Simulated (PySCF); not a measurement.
# One shape, several levels: SiF3 (trifluorosilyl)

Aim: a comparison of 6 runs (UB2PLYP/STO-3G, UM06-2X/STO-3G, UPBE/STO-3G, UMP2/STO-3G, UCCSDT/STO-3G, ROCCSD(T)/STO-3G) of SiF3 (trifluorosilyl). The job is set up through a Python script.

Program for the calculation: PySCF 2.14.0.

6 further runs of the same task are left out: 6 set aside as unsound or not needed.

## 1. The structure to begin with

SiF3 has 4 atoms, charge 0, and is taken as a doublet. SMILES: `F[Si](F)F`. The Si2–F3 distance was set to 3.499 Å, away from the relaxed value. At this shape a bond of the SMILES string is far longer than usual.

Bond lengths: F1–Si2 1.590 Å, Si2–F4 1.590 Å. Angles: F1–Si2–F4 104.3°.

## 2. The energy at UB2PLYP/STO-3G (run 1)

File start.xyz:

```xyz
4
F3Si
F      1.552901     0.850797     2.217880
Si     0.439771     1.603827     1.367710
F     -0.962750    -0.889100    -0.646850
F      1.265111     2.513807     0.357810
```

File calc.py:

```python
from pyscf import gto, dft, mp

molecule = gto.Mole()
molecule.atom = 'start.xyz'
molecule.charge = 0
molecule.basis = 'sto-3g'
molecule.max_memory = 1860
molecule.spin = 1
molecule.verbose = 3
molecule.build()

calc0 = dft.UKS(molecule, xc='0.53*HF + 0.47*B88, 0.73*LYP')
calc0.conv_tol = 1e-10
calc0.grids.level = 5
calc0.kernel()
if not calc0.converged:
    calc0 = calc0.newton().run(calc0.mo_coeff, calc0.mo_occ)

pt = mp.MP2(calc0, frozen=8).run()
energy = calc0.e_tot + 0.27 * pt.e_corr
print('PT2 part  %.8f' % (0.27 * pt.e_corr))
print(f'total energy: {energy:.8f} hartree')
```

Run with:

```console
$ OMP_NUM_THREADS=1 python calc.py
```

The program printed:

```text
WARN: HOMO -0.296720827768168 >= LUMO -0.296720827768169

WARN: HOMO 0.151349851022154 >= LUMO 0.151328322770845

converged SCF energy = -580.725505799271  <S^2> = 0.75000487  2S+1 = 2.0000049
E(UMP2) = -580.841883116222  E_corr = -0.116377316951132
E(SCS-UMP2) = -580.840761462644  E_corr = -0.115255663372789
PT2 part  -0.03142188
total energy: -580.75692767 hartree
```

It took 27 s on 1 thread of Intel Xeon Platinum 8488C (Sapphire Rapids), shared host; peak memory 0.23 GiB.

## 3. A single-point energy at UM06-2X/STO-3G (run 2)

File run.py:

```python
from pyscf import gto, dft

molecule = gto.M(
    atom='F 1.552901 0.850797 2.217880; Si 0.439771 1.603827 1.367710; F -0.962750 -0.889100 -0.646850; F 1.265111 2.513807 0.357810',
    spin=1,
    charge=0,
    basis='sto-3g',
    verbose=3,
    max_memory=1860,
)

mf = dft.UKS(molecule)
mf.xc = 'm06-2x'
mf.grids.level = 5
mf.conv_tol = 1e-10
mf.kernel()
if not mf.converged:
    mf = mf.newton().run(mf.mo_coeff, mf.mo_occ)

etot = mf.e_tot
print('E(%s) = %.9f' % ('M06-2X', etot))
```

Run with:

```console
$ OMP_NUM_THREADS=1 python run.py
```

The program printed:

```text
WARN: HOMO -0.300925582426863 >= LUMO -0.300925582426861

WARN: HOMO 0.148210570515454 >= LUMO 0.148187656815038

SCF not converged.
SCF energy = -581.215291212176 after 50 cycles  <S^2> = 0.75000731  2S+1 = 2.0000073
converged SCF energy = -581.215441744261  <S^2> = 0.75000694  2S+1 = 2.0000069
E(M06-2X) = -581.215441744
```

It took 1.9 min on 1 thread of Intel Xeon Platinum 8488C (Sapphire Rapids), shared host; peak memory 0.52 GiB.

Runs 3 to 5 aren't shown in full; the table further down has their settings and results.

## 4. A single-point energy at ROCCSD(T)/STO-3G (run 6)

File run.py:

```python
from pyscf import gto, scf, cc

mol = gto.M(
    atom=[
    ('F', (1.552901, 0.850797, 2.217880)),
    ('Si', (0.439771, 1.603827, 1.367710)),
    ('F', (-0.962750, -0.889100, -0.646850)),
    ('F', (1.265111, 2.513807, 0.357810)),
],
    basis='sto-3g',
    verbose=3,
    spin=1,
    max_memory=1860,
)

mf = scf.ROHF(mol)
mf.conv_tol = 1e-10
mf.kernel()
if not mf.converged:
    mf = mf.newton().run(mf.mo_coeff, mf.mo_occ)

mycc = cc.CCSD(mf, frozen=8)
mycc.kernel()
e_t = mycc.ccsd_t()
e_tot = mycc.e_tot + e_t
print('Final energy', e_tot)
```

Run with:

```console
$ OMP_NUM_THREADS=1 python run.py
```

The program printed:

```text
converged SCF energy = -579.66660942657

WARN: RCCSD method does not support ROHF method. ROHF object is converted to UHF object and UCCSD method is called.

E(UCCSD) = -579.7473802766274  E_corr = -0.0807708500575687
UCCSD(T) correction = -0.00890940769686685
Final energy -579.7562896843242
```

It took 1.2 s on 1 thread of Intel Xeon Platinum 8488C (Sapphire Rapids), shared host; peak memory 0.12 GiB.

## 5. The series

```
run             level  frozen core orbitals  integration grid  energy (Eh)  dipole moment (D) of the reference  HOMO energy (eV)  LUMO energy (eV)  wall time
  1    UB2PLYP/STO-3G                     8                 5  -580.756928                                0.30             -4.45              3.91       27 s
  2    UM06-2X/STO-3G                     –                 5  -581.215442                                0.16             -4.46              2.82    1.9 min
  3       UPBE/STO-3G                     –                 5  -580.742761                                0.79             -1.79             -1.26       85 s
  4       UMP2/STO-3G                     8                 –  -579.736269                                0.67             -6.63              6.93      1.4 s
  5     UCCSDT/STO-3G                     8                 –  -579.756593                                0.67             -6.63              6.93      5.1 s
  6  ROCCSD(T)/STO-3G                     8                 –  -579.756290                                0.67                 –                 –      1.2 s
```

## 6. Summary of results

| quantity | value |
| --- | --- |
| run 6: total energy | -579.75629 Eh |
| run 6: dipole moment (Hartree–Fock density) | 0.67 D |
| run 6: correlation energy (8 core orbitals frozen) | -89.7 mEh |
| run 6: (T) correction | -8.91 mEh |
| run 6: ⟨S²⟩ of the reference determinant | 0.750 |
| run 6: T1 diagnostic | 0.017 |

Over runs 1, 2, 3 the dipole moment (its size) runs from 0.16 D (UM06-2X/STO-3G) to 0.79 D (UPBE/STO-3G). Totals of different functionals can't be ranked against each other. In runs 1, 2, 3, 4, 5, 6 the basis is minimal, so the values are rough. All runs together took 3.9 min, the longest 1.9 min.
